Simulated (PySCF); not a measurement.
# C6H8O: a tour of settings, part 2 of 2

PySCF 2.14.0. Atoms count from 0.

### 5 Ultraviolet spectrum: mPW1PW91/IGLO-II

The job: settings as JSON, then the geometry in Å.

```
{"job": {"kind": "uv", "xc": "mPW1PW91", "basis": "IGLO-II", "nstates": 12, "ntriplets": 5, "tda": false}, "charge": 0, "multiplicity": 1}
C     -1.544356    -1.203074     0.886011
C     -0.870362    -0.177846     0.371645
C      0.542380    -0.175512     0.269883
C      1.739625    -0.150929     0.156944
C      3.178897    -0.135519     0.034387
C     -1.540987     1.071433    -0.158725
O     -2.933474     0.967790    -0.304223
H     -2.617872    -1.179318     0.969278
H     -1.042024    -2.080677     1.253729
H      3.496394     0.732583    -0.543076
H      3.520230    -1.040284    -0.468653
H      3.635735    -0.089613     1.022975
H     -1.375658     1.892930     0.546641
H     -1.066534     1.351063    -1.113581
H     -3.126408     0.224963    -0.887597
```

Method: TDDFT mPW1PW91/IGLO-II, vertical, gas phase, core orbitals frozen in the response.

Standard output:

```text
coarse grid: 12568 points
cycle   1  E = -308.5076437447  dE =  9.673e-01  |g| = 6.953e-01  |ddm| = 3.113e+00
cycle   2  E = -308.4489472199  dE =  5.870e-02  |g| = 9.217e-01  |ddm| = 1.302e+00
cycle   3  E = -308.5986801943  dE = -1.497e-01  |g| = 1.123e-01  |ddm| = 8.554e-01
cycle   4  E = -308.6010791149  dE = -2.399e-03  |g| = 3.740e-02  |ddm| = 1.163e-01
cycle   5  E = -308.6013880479  dE = -3.089e-04  |g| = 1.772e-02  |ddm| = 4.024e-02
cycle   6  E = -308.6014610188  dE = -7.297e-05  |g| = 4.193e-03  |ddm| = 1.338e-02
cycle   7  E = -308.6014638680  dE = -2.849e-06  |g| = 2.222e-03  |ddm| = 3.367e-03
final grid: 121432 points
cycle   8  E = -308.5925270824  dE = -6.125e-05  |g| = 7.196e-03  |ddm| = 2.413e-02
cycle   9  E = -308.5925041154  dE =  2.297e-05  |g| = 1.209e-02  |ddm| = 1.090e-02
cycle  10  E = -308.5925375067  dE = -3.339e-05  |g| = 2.354e-03  |ddm| = 7.652e-03
cycle  11  E = -308.5925388368  dE = -1.330e-06  |g| = 4.777e-04  |ddm| = 1.733e-03
cycle  12  E = -308.5925388730  dE = -3.624e-08  |g| = 2.194e-04  |ddm| = 4.384e-04
cycle  13  E = -308.5925388824  dE = -9.399e-09  |g| = 4.006e-05  |ddm| = 1.547e-04
cycle  14  E = -308.5925388828  dE = -3.822e-10  |g| = 1.327e-05  |ddm| = 4.053e-05
converged SCF energy = -308.5925388828

Static polarisability (au): isotropic 73.364, principal 45.264 64.134 110.694

Singlet excitations
state   eV       nm        f      main configurations
  1   5.3141    233.3   0.00216   H-1->L 0.95
  2   5.6589    219.1   0.28748   H->L 0.83
  3   6.3308    195.8   0.00881   H->L+1 0.54, H-2->L 0.28
  4   6.3836    194.2   0.01397   H-2->L 0.66, H->L+1 0.23
  5   7.0463    176.0   0.00200   H->L+2 0.79, H->L+1 0.14
  6   7.3336    169.1   0.02421   H->L+3 0.73, H->L+2 0.09
  7   7.4382    166.7   0.18202   H-3->L 0.65, H-1->L+1 0.11
  8   7.6164    162.8   0.03837   H-1->L+1 0.41, H-1->L+2 0.14, H-2->L+1 0.12
  9   7.7451    160.1   0.05104   H-1->L+2 0.66, H->L+4 0.11, H->L+5 0.10
 10   7.8272    158.4   0.09526   H-2->L+1 0.28, H-1->L+3 0.28, H->L+5 0.09
 11   8.0295    154.4   0.06701   H-4->L 0.68, H->L+4 0.15
 12   8.1161    152.8   0.01675   H->L+5 0.45, H->L+4 0.37, H-4->L 0.09

Triplet excitations (Tamm-Dancoff, eV): 3.4762 5.0042 5.5117 5.8572 6.0131
```

Run time: 31 s. Hardware: 1 thread of Intel Xeon at 2.60GHz, shared host; peak memory 0.82 GiB.

This run: HOMO -6.77 eV, LUMO -0.56 eV; lowest singlet 5.31 eV.

### 6 Nuclear shieldings: PBE0/def2-SVPD

The job, as its differences from that of step 5:

```diff
@@ -1,2 +1,2 @@
-{"job": {"kind": "uv", "xc": "mPW1PW91", "basis": "IGLO-II", "nstates": 12, "ntriplets": 5, "tda": false}, "charge": 0, "multiplicity": 1}
+{"job": {"kind": "nmr", "xc": "PBE0", "basis": "def2-SVPD", "pop": false, "scf": {"guess": "atom", "conv": 1e-08}}, "charge": 0, "multiplicity": 1}
 C     -1.544356    -1.203074     0.886011
```

Method: GIAO PBE0/def2-SVPD NMR shielding, non-relativistic, gas phase.

Standard output:

```text
final grid: 121432 points
cycle   1  E = -307.6979429413  dE =  2.019e+00  |g| = 1.112e+00  |ddm| = 1.553e+01
cycle   2  E = -307.6405194912  dE =  5.742e-02  |g| = 1.255e+00  |ddm| = 8.527e+00
cycle   3  E = -308.0037045414  dE = -3.632e-01  |g| = 2.255e-01  |ddm| = 2.965e+00
cycle   4  E = -308.0134042865  dE = -9.700e-03  |g| = 5.942e-02  |ddm| = 5.491e-01
cycle   5  E = -308.0137903811  dE = -3.861e-04  |g| = 4.481e-02  |ddm| = 1.651e-01
cycle   6  E = -308.0142787275  dE = -4.883e-04  |g| = 5.862e-03  |ddm| = 8.095e-02
cycle   7  E = -308.0142869182  dE = -8.191e-06  |g| = 1.211e-03  |ddm| = 2.116e-02
cycle   8  E = -308.0142872447  dE = -3.265e-07  |g| = 3.689e-04  |ddm| = 4.446e-03
cycle   9  E = -308.0142872782  dE = -3.349e-08  |g| = 8.889e-05  |ddm| = 1.274e-03
cycle  10  E = -308.0142872800  dE = -1.856e-09  |g| = 4.059e-05  |ddm| = 2.816e-04
converged SCF energy = -308.0142872800

GIAO shielding tensors (ppm)
atom      isotropic    diamagn.    paramagn.     s11        s22        s33       span
  0 C       80.171     293.646    -213.475    -29.178     86.129    183.561    212.739
  1 C       59.558     296.149    -236.591    -46.591     66.059    159.207    205.798
  2 C      118.886     176.456     -57.570     35.148     38.754    282.755    247.607
  3 C      104.622     295.873    -191.250     42.575     49.178    222.114    179.539
  4 C      191.700     286.930     -95.230    185.421    187.237    202.442     17.020
  5 C      128.799     251.641    -122.843    105.652    117.042    163.702     58.050
  6 O      304.151     366.053     -61.901    258.696    295.626    358.132     99.435
  7 H       25.908      30.530      -4.622     22.767     24.768     30.189      7.422
  8 H       26.087      33.136      -7.049     22.942     25.328     29.990      7.048
  9 H       29.749      32.265      -2.517     24.701     28.233     36.313     11.612
 10 H       29.727      31.607      -1.880     24.890     27.985     36.305     11.416
 11 H       29.716      30.347      -0.631     24.894     27.931     36.323     11.429
 12 H       27.591      28.644      -1.052     23.422     28.295     31.058      7.636
 13 H       27.400      31.624      -4.224     22.150     28.073     31.976      9.826
 14 H       31.602      31.725      -0.123     23.638     28.561     42.608     18.969
```

It took 26 s on 1 thread of Intel Xeon at 2.60GHz, shared host; peak memory 0.8 GiB.

This run: δ C1 134.6, C0 114.0, C3 89.5, C2 75.3, H7 5.97, H8 5.79 ppm.

### 7 Side by side: NMR shifts

Shifts (ppm) of some atoms, chosen among heavy atoms and hydrogens apart, with basis size and wall time:

```
           run     C1     C0    C3    C2    C5    H7   H14  functions  time
 PBE0/pcSseg-1  141.7  124.2  98.6  84.2  70.9  5.84  0.14        159  20 s
PBE0/def2-SVPD  134.6  114.0  89.5  75.3  65.3  5.97  0.27        207  26 s
```

### 8 Comparing the runs: electronic excitations

Excitations and ground-state properties, with basis size and wall time:

```
             run  lowest singlet (eV)  brightest (eV)      f  gap (eV)  α (Å³)  μ (D)  functions  time
  PBE0/def2-SVPD                 5.29            5.62  0.289      6.18   11.96   2.15        207  28 s
mPW1PW91/IGLO-II                 5.31            5.66  0.287      6.20   10.87   2.12        202  31 s
```

### 9 Outcome

This closing draws on all 2 parts.

```
                                                              quantity                                            value
                                13C shifts against TMS (PBE0/pcSseg-1)          141.7, 124.2, 98.6, 84.2, 70.9, 5.6 ppm
1H shifts against TMS (PBE0/pcSseg-1, means over atoms taken as alike)                 5.84, 5.83, 4.42, 2.18, 0.14 ppm
                                17O shifts against H2O (PBE0/pcSseg-1)                                         37.2 ppm
                                       lowest singlet (PBE0/def2-SVPD)                      5.29 eV (234 nm), f = 0.002
                              brightest single state of those computed                      state 2, 5.62 eV, f = 0.289
                                                        lowest triplet                                          3.49 eV
                                              range of the shift of C0                               114.0 to 124.2 ppm
                                           range of the lowest singlet                                  5.29 to 5.31 eV
                                         property runs in this session  5, of which 0 failed and 1 gave unsound results
```

Single values in the summary come from the first sound run of each kind (PBE0/pcSseg-1; PBE0/def2-SVPD), which need not be the best level. The most deshielded carbon is C1 (fully substituted alkene carbon), at 141.7 ppm: as expected for a trigonal carbon in a double bond. At PBE0/pcSseg-1: The largest span, 272 ppm, is at C2, where the paramagnetic term is -149 ppm. The first singlet state (HOMO−1→LUMO 0.95) lies at 5.29 eV and is weak; of the 6 states computed, the strongest absorption comes from state 2 at 5.62 eV. The lowest triplet lies 1.80 eV below the lowest singlet (triplets in Tamm-Dancoff, singlets in full TDDFT). In ppm, C0 moves most: its shift spreads over 10.2 ppm, from 114.0 (PBE0/def2-SVPD) to 124.2 (PBE0/pcSseg-1). The lowest singlet runs from 5.29 eV (PBE0/def2-SVPD) to 5.31 eV (mPW1PW91/IGLO-II), while the orbital gap spans 6.18 to 6.20 eV. The lowest state need not be the same one in every run. The runs solved for a few states only, so the brightest column depends on that window.
